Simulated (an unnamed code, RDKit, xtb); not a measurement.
# C2H7NOSi2: which of the isomers drawn lies lowest?, part 3 of 3

A sample of isomers of C2H7NOSi2 is drawn. Aim: find which of them has the lowest free energy at 298.15 K, then its properties. The sample is small against all isomers, and the most stable one of this formula need not be in it.

xtb, the unnamed code and PySCF; isolated molecules.

**10. c838a at MP2/def2-TZVPP**

Contents of input.yaml:

```yaml
crystal:
  periodic: [false, false, false]
  atoms:
    - {symbol: C, position_ang: [-4.013313, -1.762585, 0.228487]}
    - {symbol: C, position_ang: [-3.395732, -0.914680, -0.390032]}
    - {symbol: N, position_ang: [-0.081143, -2.248363, -0.554272]}
    - {symbol: O, position_ang: [-0.910230, 0.471630, -0.703269]}
    - {symbol: Si, position_ang: [-2.444707, 0.372447, -1.305132]}
    - {symbol: Si, position_ang: [0.145565, -0.634354, -0.012721]}
    - {symbol: H, position_ang: [-4.567197, -2.505528, 0.775364]}
    - {symbol: H, position_ang: [-2.431349, -0.008504, -2.745886]}
    - {symbol: H, position_ang: [-3.125482, 1.682081, -1.129628]}
    - {symbol: H, position_ang: [-0.070861, -0.602589, 1.459024]}
    - {symbol: H, position_ang: [1.514273, -0.198060, -0.394834]}
    - {symbol: H, position_ang: [-0.898276, -2.773468, -0.262507]}
    - {symbol: H, position_ang: [0.239913, -2.543677, -1.468891]}
basis:
  gaussian:
    orbitals: def2-TZVPP
correlation:
  method: mp2
  frozen_orbitals: {Si: 5, "N": 1, O: 1, H: 0, C: 1}
```

On the command line:

```sh
$ dft run input.yaml --threads 2 --pin off --max-ram 4350MiB --events-out events.jsonl --progress --plain --runs-dir runs
```

Log, shortened:

```text
Warning: RAYON_NUM_THREADS=2 ignored (pool sized by the plan → 2); use --threads N
Functional definition: HF
  name "HF"
[...]
1798 factors; integrals over basis functions are off by at most 8.4e-4 eV
[...]
mean field -21420.36982221 eV, -787.1840717182 hartree, gradient 1.4e-6 eV, S^2 0.000000; 0 other end points of the search recorded, 0 dependent functions left out
14 core orbitals not correlated: weight in the atoms' cores, before any rotation towards them, 1.000 or more for the frozen orbitals, at most 0.000 for the correlated occupied ones
reference -21420.36982221 eV, -787.1840717182 hartree; 17, 17 occupied and 275, 275 virtual orbitals, 1798 factors
second order -26.99642153 eV of doubles, -0.00000000 eV of singles
Total energy: -21447.36624375 eV, -788.1761719107 hartree
```

Wall time 22 s (2 threads of Intel Xeon at 2.70GHz, shared host); peak memory 0.9 GiB.

**11. c189a at CCSD(T)/def2-SVP**

Contents of input.yaml:

```yaml
crystal:
  periodic: [false, false, false]
  atoms:
    - symbol: C
      position_ang: [-3.972864, -1.756212, -0.022477]
    - symbol: C
      position_ang: [-2.760098, -1.841797, 0.038704]
    - symbol: "N"
      position_ang: [-0.388001, -0.735672, -0.999778]
    - symbol: O
      position_ang: [-0.386345, -1.717177, 1.669944]
    - symbol: Si
      position_ang: [-0.924313, -1.940612, 0.115838]
    - symbol: Si
      position_ang: [-1.330755, 0.470486, -1.845429]
    - symbol: H
      position_ang: [-5.044965, -1.684184, -0.077815]
    - symbol: H
      position_ang: [-0.437960, -3.296494, -0.230452]
    - symbol: H
      position_ang: [-0.648676, -0.895688, 2.096962]
    - symbol: H
      position_ang: [0.604315, -0.736067, -1.220508]
    - symbol: H
      position_ang: [-2.125501, 1.312666, -0.901264]
    - symbol: H
      position_ang: [-2.273148, -0.114595, -2.846234]
    - symbol: H
      position_ang: [-0.352523, 1.342172, -2.564820]
basis:
  gaussian: {orbitals: def2-SVP}
correlation: {method: ccsd_t, frozen_orbitals: {Si: 5, "N": 1, O: 1, H: 0, C: 1}}
```

On the command line:

```sh
$ dft run input.yaml --threads 2 --pin off --max-ram 4350MiB --events-out events.jsonl --progress --plain --runs-dir runs
```

Log, shortened:

```text
Warning: RAYON_NUM_THREADS=2 ignored (pool sized by the plan → 2); use --threads N
[... 2 set-up lines as earlier in the session ...]
[...]
1255 factors; integrals over basis functions are off by at most 1.3e-3 eV
[...]
mean field -21407.03705648 eV, -786.6941016146 hartree, gradient 2.8e-6 eV, S^2 0.000000; 0 other end points of the search recorded, 0 dependent functions left out
14 core orbitals not correlated: weight in the atoms' cores, before any rotation towards them, 1.000 or more for the frozen orbitals, at most 0.000 for the correlated occupied ones
reference -21407.03705648 eV, -786.6941016146 hartree; 17, 17 occupied and 96, 96 virtual orbitals, 1255 factors
second order -21.69294927 eV of doubles, -0.00000000 eV of singles
cycle   1  -22.33059975 eV  change   -6.4e-1 eV  update   1.2e-1
[...]
cycle   9  -23.15846126 eV  change   -2.8e-5 eV  update   2.1e-5
perturbative correction -0.73306143 eV, -0.0269395108 hartree
Total energy: -21430.92857917 eV, -787.5720988793 hartree
```

Wall time 29 s (2 threads of Intel Xeon at 2.70GHz, shared host); peak memory 0.76 GiB.

**12. Putting it together**

Energies in kcal/mol from c838a; G adds the thermal terms to the CCSD(T)/def2-SVP + MP2/def2-TZVPP - MP2/def2-SVP energy. The columns left of the relaxed level are at the tight-binding geometries.

| label | SMILES | spin | r2SCAN-D4/def2-SVP | PBE0-D3(BJ)/def2-SVP | HF/def2-SVP | MP2/def2-SVP | CCSD(T)/def2-SVP + MP2/def2-TZVPP - MP2/def2-SVP | G | share at equilibrium | T1 |
| --- | --- | --- | --- | --- | --- | --- | --- | --- | --- | --- |
| c838a | C#C[SiH2]O[SiH2]N | singlet | 0.0 | 0.0 | 0.0 | 0.0 | 0.0 | 0.0 | 100.0 % | 0.013 |
| c189a | C#C[Si@H](O)N[SiH3] | singlet | 10.8 | 9.7 | 12.5 | 10.6 | 11.1 | 11.3 | < 0.1 % | 0.012 |
| c838at | [CH][C][SiH2][O][SiH2][NH2] ‡ | triplet | 116.3 | 85.7 | 66.1 | 101.0 | 92.5 | 90.7 | < 0.1 % | 0.022 |

‡ marks the bonded skeleton alone, with all bonds drawn single: no Lewis structure was assigned that passes a check against the bond lengths.

Lowest found: c838a, `C#C[SiH2]O[SiH2]N`, a singlet. Bond lengths: C1–C2 1.218 Å, C2–Si5 1.844 Å, O4–Si5 1.651 Å, N3–Si6 1.717 Å, O4–Si6 1.678 Å, C1–H7 1.076 Å, Si5–H8 1.490 Å, Si5–H9 1.486 Å, Si6–H10 1.488 Å, Si6–H11 1.487 Å, N3–H12 1.014 Å, N3–H13 1.013 Å. Some angles: C1–C2–Si5 179.2°, C2–Si5–O4 109.9°, Si5–O4–Si6 134.0°, N3–Si6–O4 114.0°, C2–C1–H7 179.5°, C2–Si5–H8 107.8°, C2–Si5–H9 108.7°, O4–Si5–H8 111.1°, O4–Si5–H9 109.2°, N3–Si6–H10 108.2°.

```xyz
13

C    -4.0133   -1.7626    0.2285
C    -3.3957   -0.9147   -0.3900
N    -0.0811   -2.2484   -0.5543
O    -0.9102    0.4716   -0.7033
Si   -2.4447    0.3724   -1.3051
Si    0.1456   -0.6344   -0.0127
H    -4.5672   -2.5055    0.7754
H    -2.4313   -0.0085   -2.7459
H    -3.1255    1.6821   -1.1296
H    -0.0709   -0.6026    1.4590
H     1.5143   -0.1981   -0.3948
H    -0.8983   -2.7735   -0.2625
H     0.2399   -2.5437   -1.4689
```

**13. Summary of results**

This closing draws on all 3 parts.

| quantity | value |
| --- | --- |
| lowest structure found | C#C[SiH2]O[SiH2]N, singlet |
| next finalist | C#C[Si@H](O)N[SiH3], singlet, 11.3 kcal/mol higher in G |
| share at equilibrium, among the finalists | 100.0 % |
| funnel | 30 starts, 29 minima at GFN2-xTB, 6 screening runs, 3 relaxed, 3 ranked |

The search ends on `C#C[SiH2]O[SiH2]N`. The margin of 11.3 kcal/mol over the next finalist is beyond the usual error of the last level; it says nothing of structures that weren't ranked. r2SCAN-D4/def2-SVP, PBE0-D3(BJ)/def2-SVP, HF/def2-SVP and MP2/def2-SVP already put its bonding pattern lowest among the structures in one piece. 2 minima inside the window were never screened. Lowest found is not proven lowest: the search is finite, and each finalist counts with one conformer. Only 9 drawn patterns were tried, so whole families of isomers are missing, and the result ranks this sample alone.
